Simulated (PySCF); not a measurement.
# C2H5NOSi: core binding energies at several levels of theory

Aim: compute the core binding energies of C2H5NOSi (`C#C[Si@H](N)O`) at several levels, and see how far they spread and what each costs.

Computed with PySCF 2.14.0, with density-fitted response routines of our own, on a single molecule in the gas phase. Atoms count from 0, in the outputs and in this text.

## 1. The molecule as given

10 atoms, charge 0, multiplicity 1; geometry from: GFN2-xTB. The atoms were then displaced at random by about 0.01 Å, so the start is not that level's minimum.

Bonds of the start (Å): C0–C1 1.22, C1–Si2 1.88, Si2–N3 1.70, Si2–O4 1.62, C0–H5 1.04, Si2–H6 1.47, N3–H7 1.01, N3–H8 0.99, O4–H9 0.96.

## 2. Geometry optimisation at PBE0-D3(BJ)/def2-SVP

What the job is given:

```
{"job": {"xc": "PBE0", "basis": "def2-SVP", "d3": "d3bj", "grid": 1, "shake": 0.01, "kind": "geom"}, "charge": 0, "multiplicity": 1}
C      2.364520     0.895250    -0.172710
C      1.203630     0.590530     0.045490
Si    -0.560940     0.048150     0.381150
N     -0.854080    -1.583570     0.000420
O     -1.570240     0.847340    -0.599540
H      3.332590     1.216790    -0.375680
H     -0.812850     0.269640     1.807760
H     -1.140460    -1.798220    -0.946380
H     -0.313090    -2.309200     0.406590
H     -1.598640     1.802340    -0.568160
```

On the command line:

```console
$ OMP_NUM_THREADS=1 python probes_run.py task.json out
```

This one command runs all jobs of the session in turn.

Log:

```text
step   0  E = -498.08705622  max force = 0.033075
step   1  E = -498.09050011  max force = 0.016569
step   2  E = -498.09095064  max force = 0.002753
step   3  E = -498.09117241  max force = 0.003725
step   4  E = -498.09168183  max force = 0.007964
step   5  E = -498.09205173  max force = 0.008349
step   6  E = -498.09236220  max force = 0.003641
step   7  E = -498.09253923  max force = 0.002672
step   8  E = -498.09260705  max force = 0.002749
step   9  E = -498.09268843  max force = 0.001844
step  10  E = -498.09272266  max force = 0.000997
step  11  E = -498.09274323  max force = 0.000849
step  12  E = -498.09275370  max force = 0.000938
step  13  E = -498.09276359  max force = 0.000509
step  14  E = -498.09277537  max force = 0.000671
step  15  E = -498.09278900  max force = 0.001217
step  16  E = -498.09280901  max force = 0.001781
step  17  E = -498.09287124  max force = 0.002146
step  18  E = -498.09288903  max force = 0.000929
step  19  E = -498.09290028  max force = 0.000593
step  20  E = -498.09290810  max force = 0.000865
step  21  E = -498.09292609  max force = 0.000992
step  22  E = -498.09294032  max force = 0.000681
step  23  E = -498.09295021  max force = 0.000496
step  24  E = -498.09295997  max force = 0.000552
step  25  E = -498.09296695  max force = 0.000593
step  26  E = -498.09297360  max force = 0.000389
optimisation converged
```

It took 88 s on 1 thread of Arm Neoverse V1, shared host; peak memory 0.41 GiB.

Relaxation path:

| step | energy from step 0 (eV) | largest force component (eV/Å) |
| --- | --- | --- |
| 0 | 0.0000 | 1.7008 |
| 1 | -0.0937 | 0.8520 |
| 2 | -0.1060 | 0.1416 |
| 3 | -0.1120 | 0.1915 |
| 4 | -0.1259 | 0.4095 |
| 5 | -0.1359 | 0.4293 |
| 6 | -0.1444 | 0.1872 |
| 7 | -0.1492 | 0.1374 |
| 8 | -0.1510 | 0.1414 |
| 9 | -0.1533 | 0.0948 |
| 10 | -0.1542 | 0.0513 |
| 11 | -0.1548 | 0.0437 |
| 12 | -0.1550 | 0.0482 |
| 13 | -0.1553 | 0.0262 |
| 14 | -0.1556 | 0.0345 |
| 15 | -0.1560 | 0.0626 |
| 16 | -0.1565 | 0.0916 |
| 17 | -0.1582 | 0.1104 |
| 18 | -0.1587 | 0.0478 |
| 19 | -0.1590 | 0.0305 |
| 20 | -0.1592 | 0.0445 |
| 21 | -0.1597 | 0.0510 |
| 22 | -0.1601 | 0.0350 |
| 23 | -0.1604 | 0.0255 |
| 24 | -0.1606 | 0.0284 |
| 25 | -0.1608 | 0.0305 |
| 26 | -0.1610 | 0.0200 |

Distances of close pairs at the start and the end, largest changes first:

| bond | before (Å) | after (Å) | change (Å) |
| --- | --- | --- | --- |
| Si2–O4 | 1.618 | 1.666 | +0.048 |
| C0–H5 | 1.040 | 1.076 | +0.036 |
| C1–Si2 | 1.876 | 1.845 | -0.032 |
| Si2–H6 | 1.466 | 1.487 | +0.021 |
| N3–H8 | 0.992 | 1.012 | +0.020 |
| O4–H9 | 0.956 | 0.962 | +0.006 |
| Si2–N3 | 1.701 | 1.706 | +0.005 |
| C0–C1 | 1.220 | 1.218 | -0.002 |

The final coordinates are the input of the step that follows.

| at the end point | value |
| --- | --- |
| point group (found at 0.08 Å tolerance) | C1 |
| rotational constants (GHz, main isotopes) | 6.235, 2.881, 2.178 |
| dipole moment (D) | 1.01 |

## 3. Core holes by ΔSCF: SCAN, X2C

What the job is given:

```
{"job": {"kind": "xps"}, "charge": 0, "multiplicity": 1}
C      2.295419     0.938166    -0.380365
C      1.191622     0.541876    -0.052791
Si    -0.495682    -0.010984     0.446817
N     -0.797191    -1.614177    -0.053210
O     -1.541471     1.086334    -0.245257
H      3.275084     1.279794    -0.664781
H     -0.603737    -0.014970     1.929508
H     -0.815146    -1.895314    -1.025715
H     -1.321538    -2.244780     0.539511
H     -1.137780     1.915705    -0.518559
```

Method: delta-SCF UKS SCAN, pcX-2 on the ionised atom, pcseg-1 elsewhere, spin-free X2C.

Log:

```text
ground state, core basis on atom 0 (C), 130 functions
  cycle   1  E = -499.07481769  |g| = 8.59e-01
  cycle   2  E = -498.78536286  |g| = 1.44e+00
  cycle   3  E = -499.21229295  |g| = 2.52e-01
  cycle   4  E = -499.22580558  |g| = 1.11e-01
  cycle   5  E = -499.22799988  |g| = 6.20e-02
  cycle   6  E = -499.22897446  |g| = 1.18e-02
  cycle   7  E = -499.22900619  |g| = 4.31e-03
  cycle   8  E = -499.22900910  |g| = 8.60e-04
  cycle   9  E = -499.22901116  |g| = 1.86e-04
  E(ground) = -499.27189152 Eh
hole in C 1s of atom 0
  cycle   1  E = -487.97404882  |g| = 1.50e+00
  cycle   2  E = -483.32290854  |g| = 2.70e+00
  cycle   3  E = -487.87954197  |g| = 1.14e+00
  cycle   4  E = -488.31563165  |g| = 6.75e-01
  cycle   5  E = -488.47557474  |g| = 3.95e-01
  cycle   6  E = -488.54313256  |g| = 1.01e-01
  cycle   7  E = -488.54989142  |g| = 3.07e-02
  cycle   8  E = -488.55057929  |g| = 1.96e-02
  cycle   9  E = -488.55085598  |g| = 1.19e-02
  cycle  10  E = -488.55104360  |g| = 7.05e-03
  cycle  11  E = -488.55116642  |g| = 3.26e-03
  cycle  12  E = -488.55118786  |g| = 1.31e-03
  cycle  13  E = -488.55119036  |g| = 3.11e-04
  E(ion) = -488.59293131 Eh   <S^2> = 0.8578   hole on atom = 1.000   binding energy = 290.589 eV
ground state, core basis on atom 1 (C), 130 functions
  cycle   1  E = -499.22979739  |g| = 6.65e-02
  cycle   2  E = -499.22733253  |g| = 1.02e-01
  cycle   3  E = -499.22950838  |g| = 4.78e-02
  cycle   4  E = -499.23012750  |g| = 5.80e-03
  cycle   5  E = -499.23013304  |g| = 1.71e-03
  cycle   6  E = -499.23013256  |g| = 2.35e-04
  E(ground) = -499.27297830 Eh
hole in C 1s of atom 1
  cycle   1  E = -487.99229492  |g| = 1.51e+00
  cycle   2  E = -485.62646811  |g| = 2.26e+00
  cycle   3  E = -488.17791848  |g| = 8.55e-01
  cycle   4  E = -488.45078998  |g| = 4.99e-01
  cycle   5  E = -488.51666261  |g| = 2.99e-01
  cycle   6  E = -488.55840845  |g| = 8.46e-02
  cycle   7  E = -488.56285443  |g| = 1.80e-02
  cycle   8  E = -488.56331956  |g| = 1.46e-02
  cycle   9  E = -488.56357449  |g| = 9.72e-03
  cycle  10  E = -488.56379020  |g| = 5.40e-03
  cycle  11  E = -488.56385065  |g| = 2.61e-03
  cycle  12  E = -488.56386351  |g| = 8.53e-04
  cycle  13  E = -488.56386482  |g| = 2.22e-04
  E(ion) = -488.60518367 Eh   <S^2> = 0.8626   hole on atom = 1.000   binding energy = 290.285 eV
ground state, core basis on atom 2 (Si), 141 functions
  cycle   1  E = -499.33398984  |g| = 2.92e-01
  cycle   2  E = -499.33233569  |g| = 9.91e-02
  cycle   3  E = -499.32230773  |g| = 2.11e-01
  cycle   4  E = -499.33446954  |g| = 2.72e-02
  cycle   5  E = -499.33461892  |g| = 2.50e-03
  cycle   6  E = -499.33462010  |g| = 6.75e-04
  cycle   7  E = -499.33462216  |g| = 3.46e-04
  E(ground) = -499.33474492 Eh
hole in Si 1s of atom 2
  cycle   1  E = -430.37981378  |g| = 4.35e+00
  cycle   2  E = -430.15614675  |g| = 2.29e+00
  cycle   3  E = -430.30807248  |g| = 1.38e+00
  cycle   4  E = -431.14105948  |g| = 7.14e-01
  cycle   5  E = -431.38999801  |g| = 2.49e-01
  cycle   6  E = -431.42064042  |g| = 7.24e-02
  cycle   7  E = -431.42250479  |g| = 3.39e-02
  cycle   8  E = -431.42303275  |g| = 8.31e-03
  cycle   9  E = -431.42306663  |g| = 3.77e-03
  cycle  10  E = -431.42307212  |g| = 1.72e-03
  cycle  11  E = -431.42307398  |g| = 3.17e-04
  E(ion) = -431.43186950 Eh   <S^2> = 0.7520   hole on atom = 1.000   binding energy = 1847.731 eV
hole in Si 2p of atom 2
  cycle   1  E = -495.04398120  |g| = 1.24e+00
  cycle   2  E = -494.62807734  |g| = 1.33e+00
  cycle   3  E = -495.04043122  |g| = 7.57e-01
  cycle   4  E = -495.32450670  |g| = 2.60e-01
  cycle   5  E = -495.35579623  |g| = 8.76e-02
  cycle   6  E = -495.35920646  |g| = 3.04e-02
  cycle   7  E = -495.35961170  |g| = 1.03e-02
  cycle   8  E = -495.35965592  |g| = 3.65e-03
  cycle   9  E = -495.35966332  |g| = 1.33e-03
  cycle  10  E = -495.35966424  |g| = 6.55e-04
  cycle  11  E = -495.35966358  |g| = 1.75e-04
  E(ion) = -495.37130391 Eh   <S^2> = 0.7516   hole on atom = 1.003   binding energy = 107.851 eV
  2p3/2 = 107.624 eV   2p1/2 = 108.248 eV
ground state, core basis on atom 3 (N), 130 functions
  cycle   1  E = -499.24076516  |g| = 7.79e-02
  cycle   2  E = -499.24059377  |g| = 4.09e-02
  cycle   3  E = -499.24042327  |g| = 4.80e-02
  cycle   4  E = -499.24087360  |g| = 1.78e-02
  cycle   5  E = -499.24095551  |g| = 2.79e-03
  cycle   6  E = -499.24095959  |g| = 4.12e-04
  E(ground) = -499.28117218 Eh
hole in N 1s of atom 3
  cycle   1  E = -483.66887050  |g| = 1.86e+00
  cycle   2  E = -483.08388106  |g| = 2.01e+00
  cycle   3  E = -484.27044035  |g| = 4.63e-01
  cycle   4  E = -484.19689826  |g| = 5.32e-01
  cycle   5  E = -484.36021438  |g| = 9.67e-02
  cycle   6  E = -484.36473224  |g| = 3.80e-02
  cycle   7  E = -484.36531882  |g| = 1.22e-02
  cycle   8  E = -484.36537799  |g| = 4.58e-03
  cycle   9  E = -484.36538968  |g| = 9.35e-04
  cycle  10  E = -484.36538944  |g| = 3.42e-04
  E(ion) = -484.40474221 Eh   <S^2> = 0.7642   hole on atom = 1.000   binding energy = 404.808 eV
ground state, core basis on atom 4 (O), 130 functions
  cycle   1  E = -499.25818789  |g| = 9.96e-02
  cycle   2  E = -499.25740977  |g| = 7.92e-02
  cycle   3  E = -499.25783913  |g| = 6.05e-02
  cycle   4  E = -499.25844092  |g| = 1.84e-02
  cycle   5  E = -499.25852678  |g| = 3.04e-03
  cycle   6  E = -499.25853161  |g| = 5.97e-04
  cycle   7  E = -499.25853171  |g| = 1.22e-04
  E(ground) = -499.29751438 Eh
hole in O 1s of atom 4
  cycle   1  E = -478.66053688  |g| = 2.22e+00
  cycle   2  E = -477.40407954  |g| = 2.46e+00
  cycle   3  E = -479.25093328  |g| = 6.52e-01
  cycle   4  E = -479.26308638  |g| = 5.88e-01
  cycle   5  E = -479.42257776  |g| = 3.04e-01
  cycle   6  E = -479.47355589  |g| = 6.75e-02
  cycle   7  E = -479.47539941  |g| = 2.52e-02
  cycle   8  E = -479.47569579  |g| = 7.83e-03
  cycle   9  E = -479.47573066  |g| = 1.64e-03
  cycle  10  E = -479.47573197  |g| = 6.23e-04
  cycle  11  E = -479.47573185  |g| = 2.44e-04
  E(ion) = -479.51543869 Eh   <S^2> = 0.7616   hole on atom = 1.000   binding energy = 538.298 eV
```

Run time: 32 s. Hardware: 1 thread of Arm Neoverse V1, shared host; peak memory 0.48 GiB.

The holes in one table. −ε is the ground-state orbital energy:

| hole | stands for | environment | ΔSCF (eV; 2p as the shell's mean) | −ε (eV) | ⟨S²⟩ |
| --- | --- | --- | --- | --- | --- |
| C1s on C0 | C0 | terminal alkyne carbon | 290.59 (doubtful) | 273.9 | 0.858 |
| C1s on C1 | C1 | alkyne carbon | 290.29 (doubtful) | 273.4 | 0.863 |
| Si1s on Si2 | Si2 | silicon bonded to C, N, O, H | 1847.73 | 1794.2 | 0.752 |
| Si2p on Si2 | Si2 | silicon bonded to C, N, O, H | 107.83 | 96.8 | 0.752 |
| N1s on N3 | N3 | nitrogen bonded to Si, 2 H | 404.81 | 385.6 | 0.764 |
| O1s on O4 | O4 | oxygen bonded to Si, H | 538.30 | 516.5 | 0.762 |

Doubtful: the ion did not converge, its hole moved, or its ⟨S²⟩ is well above 0.75.

With the spin-orbit splitting: Si2 2p3/2 107.62, 2p1/2 108.25 eV. The table gives each 2p level as the mean over the whole 2p shell (two parts 2p3/2, one part 2p1/2), which differs a little from the single hole in the log.

## 4. X-ray photoelectron lines: B3LYP, X2C

The job, as its differences from that of step 3:

```diff
@@ -1,2 +1,2 @@
-{"job": {"kind": "xps"}, "charge": 0, "multiplicity": 1}
+{"job": {"kind": "xps", "xc": "B3LYP"}, "charge": 0, "multiplicity": 1}
 C      2.295419     0.938166    -0.380365
```

Level: delta-SCF UKS B3LYP, pcX-2 on the ionised atom, pcseg-1 elsewhere, spin-free X2C.

Log:

```text
ground state, core basis on atom 0 (C), 130 functions
  cycle   1  E = -499.22173858  |g| = 8.26e-01
  cycle   2  E = -499.02490159  |g| = 1.29e+00
  cycle   3  E = -499.35361717  |g| = 1.51e-01
  cycle   4  E = -499.35825897  |g| = 5.82e-02
  cycle   5  E = -499.35874736  |g| = 3.61e-02
  cycle   6  E = -499.35906732  |g| = 7.57e-03
  cycle   7  E = -499.35907881  |g| = 2.42e-03
  cycle   8  E = -499.35908252  |g| = 3.11e-04
  E(ground) = -499.35912578 Eh
hole in C 1s of atom 0
  cycle   1  E = -488.10686083  |g| = 1.51e+00
  cycle   2  E = -485.77945487  |g| = 2.32e+00
  cycle   3  E = -488.38485538  |g| = 7.55e-01
  cycle   4  E = -488.60400885  |g| = 3.91e-01
  cycle   5  E = -488.65120847  |g| = 2.18e-01
  cycle   6  E = -488.67101166  |g| = 5.29e-02
  cycle   7  E = -488.67253200  |g| = 1.52e-02
  cycle   8  E = -488.67267337  |g| = 7.80e-03
  cycle   9  E = -488.67272412  |g| = 4.04e-03
  cycle  10  E = -488.67275040  |g| = 1.97e-03
  cycle  11  E = -488.67276396  |g| = 7.34e-04
  cycle  12  E = -488.67276624  |g| = 1.20e-04
  E(ion) = -488.67275103 Eh   <S^2> = 0.7865   hole on atom = 1.000   binding energy = 290.791 eV
ground state, core basis on atom 1 (C), 130 functions
  cycle   1  E = -499.35987446  |g| = 4.57e-02
  cycle   2  E = -499.35935049  |g| = 5.04e-02
  cycle   3  E = -499.35972540  |g| = 3.24e-02
  cycle   4  E = -499.35998927  |g| = 4.11e-03
  cycle   5  E = -499.35999378  |g| = 7.04e-04
  cycle   6  E = -499.35999374  |g| = 9.34e-05
  E(ground) = -499.36003816 Eh
hole in C 1s of atom 1
  cycle   1  E = -488.12649751  |g| = 1.51e+00
  cycle   2  E = -487.04294047  |g| = 2.02e+00
  cycle   3  E = -488.53311990  |g| = 5.89e-01
  cycle   4  E = -488.64875255  |g| = 2.79e-01
  cycle   5  E = -488.68491541  |g| = 4.52e-02
  cycle   6  E = -488.68582004  |g| = 3.11e-02
  cycle   7  E = -488.68629124  |g| = 7.42e-03
  cycle   8  E = -488.68639747  |g| = 3.93e-03
  cycle   9  E = -488.68646103  |g| = 1.56e-03
  cycle  10  E = -488.68646936  |g| = 5.89e-04
  cycle  11  E = -488.68647031  |g| = 1.24e-04
  E(ion) = -488.68645197 Eh   <S^2> = 0.7871   hole on atom = 1.000   binding energy = 290.443 eV
ground state, core basis on atom 2 (Si), 141 functions
  cycle   1  E = -499.43602871  |g| = 1.70e-01
  cycle   2  E = -499.43623218  |g| = 4.93e-02
  cycle   3  E = -499.43642200  |g| = 2.43e-02
  cycle   4  E = -499.43651015  |g| = 7.58e-03
  cycle   5  E = -499.43652334  |g| = 2.52e-03
  cycle   6  E = -499.43652594  |g| = 4.94e-04
  E(ground) = -499.43662277 Eh
hole in Si 1s of atom 2
  cycle   1  E = -430.51955129  |g| = 4.39e+00
  cycle   2  E = -430.61155239  |g| = 2.12e+00
  cycle   3  E = -430.91377377  |g| = 1.12e+00
  cycle   4  E = -431.39332924  |g| = 5.97e-01
  cycle   5  E = -431.56482575  |g| = 1.80e-01
  cycle   6  E = -431.58005846  |g| = 4.81e-02
  cycle   7  E = -431.58091523  |g| = 1.57e-02
  cycle   8  E = -431.58103226  |g| = 3.54e-03
  cycle   9  E = -431.58103894  |g| = 1.02e-03
  cycle  10  E = -431.58103885  |g| = 4.92e-04
  E(ion) = -431.58114323 Eh   <S^2> = 0.7515   hole on atom = 1.000   binding energy = 1846.442 eV
hole in Si 2p of atom 2
  cycle   1  E = -495.15324248  |g| = 1.23e+00
  cycle   2  E = -494.95519198  |g| = 1.17e+00
  cycle   3  E = -495.29825025  |g| = 5.78e-01
  cycle   4  E = -495.45498598  |g| = 1.85e-01
  cycle   5  E = -495.47031973  |g| = 6.02e-02
  cycle   6  E = -495.47187901  |g| = 1.98e-02
  cycle   7  E = -495.47204517  |g| = 3.97e-03
  cycle   8  E = -495.47205415  |g| = 8.00e-04
  cycle   9  E = -495.47205404  |g| = 4.44e-04
  E(ion) = -495.47217289 Eh   <S^2> = 0.7517   hole on atom = 1.002   binding energy = 107.878 eV
  2p3/2 = 107.648 eV   2p1/2 = 108.268 eV
ground state, core basis on atom 3 (N), 130 functions
  cycle   1  E = -499.36973137  |g| = 5.57e-02
  cycle   2  E = -499.36963633  |g| = 3.10e-02
  cycle   3  E = -499.36960000  |g| = 3.29e-02
  cycle   4  E = -499.36982561  |g| = 8.46e-03
  cycle   5  E = -499.36984066  |g| = 1.60e-03
  cycle   6  E = -499.36984101  |g| = 1.85e-04
  E(ground) = -499.37003244 Eh
hole in N 1s of atom 3
  cycle   1  E = -483.80731162  |g| = 1.87e+00
  cycle   2  E = -483.40348067  |g| = 1.93e+00
  cycle   3  E = -484.45323268  |g| = 3.28e-01
  cycle   4  E = -484.44031434  |g| = 3.23e-01
  cycle   5  E = -484.49448075  |g| = 4.77e-02
  cycle   6  E = -484.49546927  |g| = 1.98e-02
  cycle   7  E = -484.49561971  |g| = 4.72e-03
  cycle   8  E = -484.49563038  |g| = 1.61e-03
  cycle   9  E = -484.49563176  |g| = 3.51e-04
  E(ion) = -484.49576379 Eh   <S^2> = 0.7581   hole on atom = 1.000   binding energy = 404.749 eV
ground state, core basis on atom 4 (O), 130 functions
  cycle   1  E = -499.38705501  |g| = 6.86e-02
  cycle   2  E = -499.38685645  |g| = 4.45e-02
  cycle   3  E = -499.38695381  |g| = 3.71e-02
  cycle   4  E = -499.38719651  |g| = 7.07e-03
  cycle   5  E = -499.38720622  |g| = 2.10e-03
  cycle   6  E = -499.38720901  |g| = 1.35e-04
  E(ground) = -499.38715433 Eh
hole in O 1s of atom 4
  cycle   1  E = -478.80374801  |g| = 2.23e+00
  cycle   2  E = -478.35689716  |g| = 2.19e+00
  cycle   3  E = -479.53738432  |g| = 4.18e-01
  cycle   4  E = -479.52862754  |g| = 3.87e-01
  cycle   5  E = -479.60618903  |g| = 1.06e-01
  cycle   6  E = -479.61162279  |g| = 2.88e-02
  cycle   7  E = -479.61196771  |g| = 8.45e-03
  cycle   8  E = -479.61200323  |g| = 1.84e-03
  cycle   9  E = -479.61200520  |g| = 4.10e-04
  E(ion) = -479.61185851 Eh   <S^2> = 0.7567   hole on atom = 1.000   binding energy = 538.113 eV
```

Run time: 34 s. Hardware: 1 thread of Arm Neoverse V1, shared host; peak memory 0.55 GiB.

The holes in one table. −ε is the ground-state orbital energy:

| hole | stands for | environment | ΔSCF (eV; 2p as the shell's mean) | −ε (eV) | ⟨S²⟩ |
| --- | --- | --- | --- | --- | --- |
| C1s on C0 | C0 | terminal alkyne carbon | 290.79 | 277.3 | 0.787 |
| C1s on C1 | C1 | alkyne carbon | 290.44 | 276.8 | 0.787 |
| Si1s on Si2 | Si2 | silicon bonded to C, N, O, H | 1846.44 | 1803.7 | 0.752 |
| Si2p on Si2 | Si2 | silicon bonded to C, N, O, H | 107.86 | 99.4 | 0.752 |
| N1s on N3 | N3 | nitrogen bonded to Si, 2 H | 404.75 | 389.3 | 0.758 |
| O1s on O4 | O4 | oxygen bonded to Si, H | 538.11 | 520.7 | 0.757 |

With the spin-orbit splitting: Si2 2p3/2 107.65, 2p1/2 108.27 eV. The table gives each 2p level as the mean over the whole 2p shell (two parts 2p3/2, one part 2p1/2), which differs a little from the single hole in the log.

(Part 1 of 4 ends here.)
